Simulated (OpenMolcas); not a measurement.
# C2H3BFN (SMILES FB1C=NC1), step by step

We compute a single-point energy (HF/ANO-RCC-MB), then the energy (CASSCF(2,2)/ANO-RCC-VDZP), then an energy scan (CASPT2(2,2)/ANO-RCC-VDZP), then an energy scan (SC-NEVPT2(2,2)/ANO-RCC-VDZP), then the energy along one coordinate (MC-PDFT[tPBE](2,2)/ANO-RCC-VDZP) of C2H3BFN. 

The results are computed with OpenMolcas 26.06.

### Step 1. Starting point

C2H3BFN has 8 atoms, charge 0, and is taken as a singlet. SMILES: `FB1C=NC1`. The coordinates come from a PBE0-D4/def2-TZVP relaxation.

Bond lengths: F1–B2 1.312 Å, B2–C3 1.553 Å, C3–N4 1.291 Å, B2–C5 1.580 Å, N4–C5 1.510 Å, C3–H6 1.087 Å, C5–H7 1.093 Å, C5–H8 1.090 Å. Some angles: F1–B2–C3 135.6°, F1–B2–C5 135.3°, C3–B2–C5 86.1°, B2–C3–N4 90.7°, C3–N4–C5 99.2°, B2–C5–N4 82.2°, B2–C3–H6 145.8°, N4–C3–H6 122.6°, B2–C5–H7 120.5°, B2–C5–H8 118.9°.

### Step 2. The energy at HF/ANO-RCC-MB (DKH2) (run 1)

input.xyz reads:

```xyz
8

F      0.213200    -1.007300     1.918400
B     -0.024100    -0.304800     0.836200
C      0.319000     1.128500     0.345800
N      0.303900     0.728600    -0.881200
C     -0.301700    -0.640600    -0.682300
H      0.656500     2.120900     0.633900
H      0.257100    -1.432700    -1.186200
H     -1.331600    -0.649700    -1.040300
```

step1.input reads:

```
&GATEWAY
  Coord=input.xyz
  Basis=ANO-RCC-MB
  Group=NoSym

&SEWARD

&SCF
  PrOrbitals=0

&LOCALISATION
  Occupied
  Freeze
  Pipek-Mezey

&LOCALISATION
  FileOrb=$Project.LocOrb
  Virtual
  Pipek-Mezey
```

The run is started by

```
export MOLCAS_MEM=1860
pymolcas step1.input > step1.log
```

Output:

```text
--- Start Module: gateway ---
[...]
--- Stop Module: gateway /rc=_RC_ALL_IS_WELL_ ---
[...]
      Basis functions           28
[...]
       Convergence after  13 Iterations
[...]
::    Total SCF energy                               -255.9628739333
[...]
      Total spin, S                                     0.0000000000
[...]
      Total electronic charge=   36.000000
      Total            charge=   -0.000000
[...]
      Dipole Moment (debye):
      Origin of the operator (angstrom)=    0.1102   -0.0900    0.3895
                   X= -7.2326E-01               Y= -3.8176E-02               Z= -2.2349E-01           Total=  7.5796E-01
      Quadrupole Moment (debye*angstrom):
[...]
--- Start Module: localisation ---
[...]
--- Stop Module: localisation /rc=_RC_ALL_IS_WELL_ ---
--- Start Module: localisation ---
[...]
--- Stop Module: localisation /rc=_RC_ALL_IS_WELL_ ---
[...]
```

Run time: 3.6 s. Hardware: 1 thread of Arm Neoverse V1, shared host; peak memory 0.41 GiB.

### Step 3. The energy at CASSCF(2,2)/ANO-RCC-VDZP (DKH2, RICD fitting) (run 2)

input.xyz is that of step 2.

step2.input reads:

```
* C2H3BFN CASSCF

&GATEWAY
 Coord = input.xyz
 Basis = ANO-RCC-MB
 Group = NoSym

&SEWARD

&RASSCF
 FileOrb = $CurrDir/step1.LocOrb
 Alter = 2
 1 9 18
 1 19 24
 Spin = 1
 Nactel = 2 0 0
 Inactive = 17
 Ras2 = 2
 OrbListing = Nothing
>>> COPY $Project.RunFile RUNFIL1
>>> COPY $Project.RasOrb INPORB

&GATEWAY
 Coord = input.xyz
 Basis = ANO-RCC-VDZP
 Group = NoSym
 RICD

&SEWARD
>>> COPY $Project.RunFile RUNFIL2

&EXPBAS

&RASSCF
 FileOrb = $Project.ExpOrb
 Spin = 1
 Nactel = 2 0 0
 Inactive = 17
 Ras2 = 2
 OrbListing = Nothing
```

The run is started by

```
export MOLCAS_MEM=1860
pymolcas step2.input > step2.log
```

Output:

```text
--- Start Module: gateway ---
[...]
      Basis functions           28
[...]
      Number of active orbitals                  2
[...]
      Spin quantum number                      0.0
[...]
      Active orbitals                            2
[...]
      Number of CSFs                             3
[...]
      Number of root(s) required                 1
[...]
      Convergence after  9 iterations
[...]
      printout of CI-coefficients larger than  0.05 for root  1
      energy=    -255.976533
      conf/sym  11     Coeff  Weight
             1  20   0.99591 0.99183
             3  02  -0.09041 0.00817
      Natural orbitals and occupation numbers for root  1
      sym 1:   1.983654   0.016346
      ************************************************************************************************************************
      *                                                    Final results                                                     *
[...]
::    RASSCF root number  1 Total energy:   -255.97653345
[...]
      Basis functions           85
[...]
      Convergence after 12 iterations
[...]
      Natural orbitals and occupation numbers for root  1
      sym 1:   1.983317   0.016683
      ************************************************************************************************************************
      *                                                    Final results                                                     *
[...]
::    RASSCF root number  1 Total energy:   -256.31016280
[...]
      Total electronic charge=   36.000000
      Total            charge=   -0.000000
[...]
      Dipole Moment (debye):
      Origin of the operator (angstrom)=    0.1102   -0.0900    0.3895
                   X= -7.7013E-01               Y=  5.5236E-02               Z=  4.5673E-01           Total=  8.9709E-01
      Quadrupole Moment (debye*angstrom):
[...]
```

Wall time 9.6 s (1 thread of Arm Neoverse V1, shared host); peak memory 0.41 GiB.

### Step 4. An energy scan at CASPT2(2,2)/ANO-RCC-VDZP (DKH2, RICD fitting, ipea shift 0.25 Eh, pt2 variant SS) (run 3)

step3.input reads:

```
* C2H3BFN CASPT2
>>> EXPORT MOLCAS_PRINT=2
>>> COPY $CurrDir/step2.RasOrb $Project.RasOrb
>>> ForEach K in (1, 2, 3, 4, 5, 6, 7, 8, 9)

&gateway
  coord = $CurrDir/point$K.xyz
  basis = ANO-RCC-VDZP
  group = NoSym
  ricd

&seward

&rasscf
  fileorb = $Project.RasOrb
  spin = 1
  nactel = 2 0 0
  inactive = 17
  ras2 = 2
  orblisting = Nothing

&caspt2
  imaginary = 0.2
  frozen = 5
>>> EndDo
```

The run is started by

```
export MOLCAS_MEM=1860
pymolcas step3.input > step3.log
```

Output:

```text
[...]
      Basis functions           85
[...]
      Number of active orbitals                  2
[...]
      Spin quantum number                      0.0
[...]
      Active orbitals                            2
[...]
      Number of CSFs                             3
[...]
      Number of root(s) required                 1
[...]
      Convergence after  9 iterations
[...]
      printout of CI-coefficients larger than  0.05 for root  1
      energy=    -256.299460
      conf/sym  11     Coeff  Weight
             1  20   0.99712 0.99424
             3  02  -0.07588 0.00576
      Natural orbitals and occupation numbers for root  1
      sym 1:   1.988484   0.011516
      ************************************************************************************************************************
      *                                                    Final results                                                     *
[...]
::    RASSCF root number  1 Total energy:   -256.29945992
[...]
::    CASPT2 Root  1     Total energy:   -256.99131169
[...]
      Convergence after  9 iterations
[...]
      Natural orbitals and occupation numbers for root  1
      sym 1:   1.983322   0.016678
      ************************************************************************************************************************
      *                                                    Final results                                                     *
[...]
      Convergence after 10 iterations
[...]
      Convergence after 12 iterations
[...]
      Convergence after 12 iterations
[...]
::    RASSCF root number  1 Total energy:   -256.15272867
[...]
::    CASPT2 Root  1     Total energy:   -256.84159218
[...]
      Convergence after 11 iterations
[...]
::    RASSCF root number  1 Total energy:   -256.14395292
[...]
      Reference weight:           0.81517
[...]
::    CASPT2 Root  1     Total energy:   -256.83140470
[...]
```

It took 63 s on 1 thread of Arm Neoverse V1, shared host; peak memory 0.086 GiB.

The scan, from its lowest point:

| H6–C3 (Å) | energy (kJ/mol) |
| --- | --- |
| 0.978 | 26.5 |
| 1.087 | 0.0 |
| 1.196 | 14.8 |
| 1.359 | 72.5 |
| 1.576 | 167.3 |
| 1.848 | 273.0 |
| 2.174 | 360.3 |
| 2.609 | 419.6 |
| 3.261 | 446.4 |

### Step 5. The energy along one coordinate at SC-NEVPT2(2,2)/ANO-RCC-VDZP (DKH2, RICD fitting, pt2 variant SC-NEVPT2) (run 4)

step4.input reads:

```
>>> COPY $CurrDir/step2.RasOrb $Project.RasOrb
>>> ForEach K in (1, 2, 3, 4, 5, 6, 7, 8, 9)
&GATEWAY
Coord=$CurrDir/point$K.xyz
Basis=ANO-RCC-VDZP
Group=NoSym
RICD
&SEWARD
&RASSCF
FileOrb=$Project.RasOrb
Spin=1
Nactel=2 0 0
Inactive=17
Ras2=2
OrbListing=Nothing
&CASPT2
SC-NEVPT2
Frozen=5
>>> EndDo
```

The run is started by

```
export MOLCAS_MEM=1860
pymolcas step4.input > step4.log
```

Output:

```text
--- Start Module: gateway ---
[...]
      Basis functions           85
[...]
      Number of active orbitals                  2
[...]
      Spin quantum number                      0.0
[...]
      Active orbitals                            2
[...]
      Number of CSFs                             3
[...]
      Number of root(s) required                 1
[...]
      Convergence after  9 iterations
[...]
      printout of CI-coefficients larger than  0.05 for root  1
      energy=    -256.299460
      conf/sym  11     Coeff  Weight
             1  20   0.99712 0.99424
             3  02  -0.07588 0.00576
      Natural orbitals and occupation numbers for root  1
      sym 1:   1.988484   0.011516
      ************************************************************************************************************************
      *                                                    Final results                                                     *
[...]
::    RASSCF root number  1 Total energy:   -256.29945992
[...]
::    SC-NEVPT2 Root  1     Total energy:   -256.98691162
[...]
      Convergence after  9 iterations
[...]
      Natural orbitals and occupation numbers for root  1
      sym 1:   1.983322   0.016678
      ************************************************************************************************************************
      *                                                    Final results                                                     *
[...]
      Convergence after 10 iterations
[...]
      Convergence after 12 iterations
[...]
      Convergence after 12 iterations
[...]
::    RASSCF root number  1 Total energy:   -256.15272867
[...]
::    SC-NEVPT2 Root  1     Total energy:   -256.83702029
[...]
      Convergence after 11 iterations
[...]
::    RASSCF root number  1 Total energy:   -256.14395292
[...]
::    SC-NEVPT2 Root  1     Total energy:   -256.82728404
[...]
```

Run time: 59 s. Hardware: 1 thread of Arm Neoverse V1, shared host; peak memory 0.086 GiB.

The scan, from its lowest point:

| H6–C3 (Å) | energy (kJ/mol) |
| --- | --- |
| 0.978 | 27.4 |
| 1.087 | 0.0 |
| 1.196 | 14.0 |
| 1.359 | 71.0 |
| 1.576 | 165.6 |
| 1.848 | 272.2 |
| 2.174 | 361.2 |
| 2.609 | 420.9 |
| 3.261 | 446.5 |

### Step 6. An energy scan at MC-PDFT[tPBE](2,2)/ANO-RCC-VDZP (DKH2, RICD fitting) (run 5)

step5.inp reads:

```
* C2H3BFN MC-PDFT
>>> COPY $CurrDir/step2.RasOrb $Project.RasOrb
>>> ForEach K in (1, 2, 3, 4, 5, 6, 7, 8, 9)
&gateway
coord=$CurrDir/point$K.xyz
basis=ANO-RCC-VDZP
group=NoSym
ricd
&seward
&rasscf
fileorb=$Project.RasOrb
spin=1
nactel=2 0 0
inactive=17
ras2=2
orblisting=Nothing
&mcpdft
ksdft=T:PBE
>>> EndDo
```

The run is started by

```
export MOLCAS_MEM=1860
pymolcas step5.inp > step5.log
```

Output:

```text
--- Start Module: gateway ---
[...]
      Basis functions           85
[...]
      Number of active orbitals                  2
[...]
      Spin quantum number                      0.0
[...]
      Active orbitals                            2
[...]
      Number of CSFs                             3
[...]
      Number of root(s) required                 1
[...]
      Convergence after  9 iterations
[...]
      printout of CI-coefficients larger than  0.05 for root  1
      energy=    -256.299460
      conf/sym  11     Coeff  Weight
             1  20   0.99712 0.99424
             3  02  -0.07588 0.00576
      Natural orbitals and occupation numbers for root  1
      sym 1:   1.988484   0.011516
      ************************************************************************************************************************
      *                                                    Final results                                                     *
[...]
::    RASSCF root number  1 Total energy:   -256.29945992
[...]
::    MCPDFT root number  1 Total energy:   -257.36123456
[...]
      Convergence after  9 iterations
[...]
      Natural orbitals and occupation numbers for root  1
      sym 1:   1.983322   0.016678
      ************************************************************************************************************************
      *                                                    Final results                                                     *
[...]
      Convergence after 10 iterations
[...]
      Convergence after 12 iterations
[...]
      Convergence after 12 iterations
[...]
::    RASSCF root number  1 Total energy:   -256.15272867
[...]
::    MCPDFT root number  1 Total energy:   -257.20219982
[...]
      Convergence after 11 iterations
[...]
::    RASSCF root number  1 Total energy:   -256.14395292
[...]
::    MCPDFT root number  1 Total energy:   -257.19111539
[...]
```

Wall time 68 s (1 thread of Arm Neoverse V1, shared host); peak memory 0.086 GiB.

The scan, from its lowest point:

| H6–C3 (Å) | energy (kJ/mol) |
| --- | --- |
| 0.978 | 27.4 |
| 1.087 | 0.0 |
| 1.196 | 13.7 |
| 1.359 | 70.2 |
| 1.576 | 165.7 |
| 1.848 | 276.9 |
| 2.174 | 375.0 |
| 2.609 | 445.0 |
| 3.261 | 474.1 |

### Step 7. Results

| quantity | value |
| --- | --- |
| run 1, HF/ANO-RCC-MB: total energy | -255.96287 Eh |
| run 1, HF/ANO-RCC-MB: dipole moment | 0.76 D |
| run 1, HF/ANO-RCC-MB: HOMO energy | -12.25 eV |
| run 1, HF/ANO-RCC-MB: LUMO energy | 1.97 eV |
| run 1, HF/ANO-RCC-MB: HOMO–LUMO gap | 14.22 eV |
| run 2, CASSCF(2,2)/ANO-RCC-VDZP: total energy | -256.31016 Eh |
| run 2, CASSCF(2,2)/ANO-RCC-VDZP: dipole moment (CASSCF density) | 0.90 D |
| run 3, CASPT2(2,2)/ANO-RCC-VDZP: lowest energy of the scan | -257.00142 Eh |
| run 4, SC-NEVPT2(2,2)/ANO-RCC-VDZP: lowest energy of the scan | -256.99735 Eh |
| run 5, MC-PDFT[tPBE](2,2)/ANO-RCC-VDZP: lowest energy of the scan | -257.37168 Eh |

Mulliken charges (run 2, CASSCF(2,2)/ANO-RCC-VDZP) run from -0.33 on F1 to +0.38 on B2; they depend strongly on the basis.
